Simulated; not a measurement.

Aim: see what exact exchange does to the levels and moments, and what it costs. The cell comes from an earlier r²SCAN relaxation. Exact exchange is dear, so the k-mesh is coarse, and r²SCAN is run on the same mesh for comparison.

Method: DFT, plane waves (500 eV) with PBE-made PAW files, scalar-relativistic; functionals as named at each step.

## 1. Starting point

Symmetry: I4/mmm, No. 139, tetragonal system. The conventional cell has a = 2.368 Å, b = 2.368 Å, c = 3.949 Å, α = 90.00°, β = 90.00°, γ = 90.00°. Co (site symmetry 4/mmm) is surrounded by 12 Co at 2.37 to 2.59 Å.

Coordinates:

```cif
data_structure
_symmetry_space_group_name_H-M 'P 1'
_symmetry_Int_Tables_number 1
_cell_length_a 2.3678
_cell_length_b 2.3678
_cell_length_c 3.9494
_cell_angle_alpha 90.000
_cell_angle_beta 90.000
_cell_angle_gamma 90.000
_cell_volume 22.14
loop_
_atom_site_label
_atom_site_type_symbol
_atom_site_fract_x
_atom_site_fract_y
_atom_site_fract_z
_atom_site_occupancy
Co1 Co 0.00000 0.00000 0.00000 1
Co2 Co 0.50000 0.50000 0.50000 1
```

Starting moments (μB): +1.87, -1.87.

## 2. r²SCAN, coarse mesh

The run with r²SCAN.

input.yaml

```yaml
crystal:
  lattice:
    - [2.3678033433, 0.0, 0.0]
    - [0.0, 2.3678033433, 0.0]
    - [0.0, 0.0, 3.9494246648]
  atoms:
    - { symbol: Co, position: [0.0, 0.0, 0.0], spin: 1.873 }
    - { symbol: Co, position: [0.5, 0.5, 0.5], spin: -1.873 }
hamiltonian:
  xc: r2scan
  pseudopotentials:
    kind: paw
    paw:
      Co: "pseudopotentials/Co.paw"
basis:
  ecutwfc: 500
  fft_grid_basis: typed
kpoints:
  mp_grid: { grid: [7, 7, 4], shift: [0, 0, 0] }
magnetization:
  spin_polarized: true
scf:
  occupations: { method: fermi_dirac, width: 0.1 }
```

Started as:

```console
$ dft run input.yaml --threads 4 --pin off --max-ram 8192MiB --backend cpu --events-out ev --progress --plain --runs-dir out
```

The program printed, shortened:

```text
Warning: RAYON_NUM_THREADS=4 ignored (pool sized by the plan → 4); use --threads N
[...]
Pseudopotentials: kind: paw
Pseudopotential: Co, paw, valence charge 17, recommended cutoff 500 eV (meta_gga), <dir>
Functional definition: r2SCAN
[...]
Crystal: 2 atoms, lattice volume = 22.142 Å³
Basis set: ecut = 500 eV, 571 PW (Γ), exchange–correlation on 72×72×120 points (64 copies of the dense FFT grid, shifted against one another)
Bands: 23, of which v1, the nominal top of the filled ones, is band 17 counted from 1 (16 counted from 0)
Symmetry: 16 space group operations
Space group: P4/mmm (ITA 123), of the structure as read, at distance tolerance 2.8e-5 Å
Magnetic group: BNS 123.350 (UNI 1010), of the structure as read, at distance tolerance 2.8e-5 Å
k-points: 30 of 196
[...]
Starting moments: Σ|m| = 3.746 μB on 2 of 2 sites
Starting magnetic order: antiferromagnet; a translation exchanges its spin sublattices: spin-degenerate at every k-point
[...]
SCF iter   1: F=—  HF=-10261.286641 eV  |F-HF|=—  |Δ(HF+E_count)|=         —  Δρ=6.43e-2 (↑6.43e-2 ↓6.43e-2)  dr2=1.52e0  dr2_τ=1.79e-2  dr2_m=2.27e-1  M=0.000 μB ∫|m|=3.781 μB  β_m=0.30  ethr=3.10e-3  ⟨swp⟩=5.3  Hψ=2574  notcnv=0
[...]
Starting moments: Σ|m| = 3.746 μB on 2 of 2 sites; this step starts from the density that it was given
[...]
the translation (0.5, 0.5, 0.5) carries every atom to within crystal.symmetry.tolerance of an atom of its element with the starting moment reversed, but both spin channels are solved: the run starts from a saved state that isn't shown to keep it, or this solve from the single point that [...]
SCF iter   4: F=-10262.464035 eV  HF=-10262.464035 eV  |F-HF|=6.20e-10  |Δ(HF+E_count)|=   7.29e-9  Δρ=1.60e-6 (↑1.17e-6 ↓1.60e-6)  dr2=7.61e-10  dr2_τ=7.86e-12  dr2_m=3.08e-11  M=-0.000 μB ∫|m|=3.818 μB  ethr=2.91e-10  ⟨swp⟩=1.0  Hψ=4800  notcnv=0
WARN: an SCF from ferromagnetic starting moments (-1.87, -1.87 Bohr magnetons, atom by atom) was not made, by what the run has read of turns of its moments that order reads lower: the deck asks for what bars it, or types moments that do (magnetization.spin_polarized, in the input [...]
this state was not tested for a lower state beside it, because the mixer in use, unlike msr1, does not test its closes by its own steps (another_mixer; see scf.mixing.algorithm and scf.lower_state_search)
SCF converged after 15 iterations
Magnetization: 0.0000 μB (17.0000 up, 17.0000 down)
Absolute magnetization: 3.8180 μB (∫|ρ↑−ρ↓|, with the PAW one-centre terms)
Spin contamination: 1.6508 ħ² per cell (⟨S²⟩ above its minimum at these occupations)
Per-site moments (μB) at R_I (Å): [(1.8472935145456122, 0.9767188791112499), (-1.8472935145456122, 0.9767188791112499)]
Free energy (F): -10262.464035 eV
[...]
E sigma→0 (E₀):  -10262.427390 eV
Entropy (-TS):   -0.073291 eV (-36.646 meV/atom)
Fermi energy:    18.511608 eV
[...]
```

Caution: the run may have ended on a state that is not the lowest.

Wall time 9.2 s (4 threads of Arm Neoverse V2, shared host); peak memory 0.45 GiB.

(Continued in part 2 of 2.)
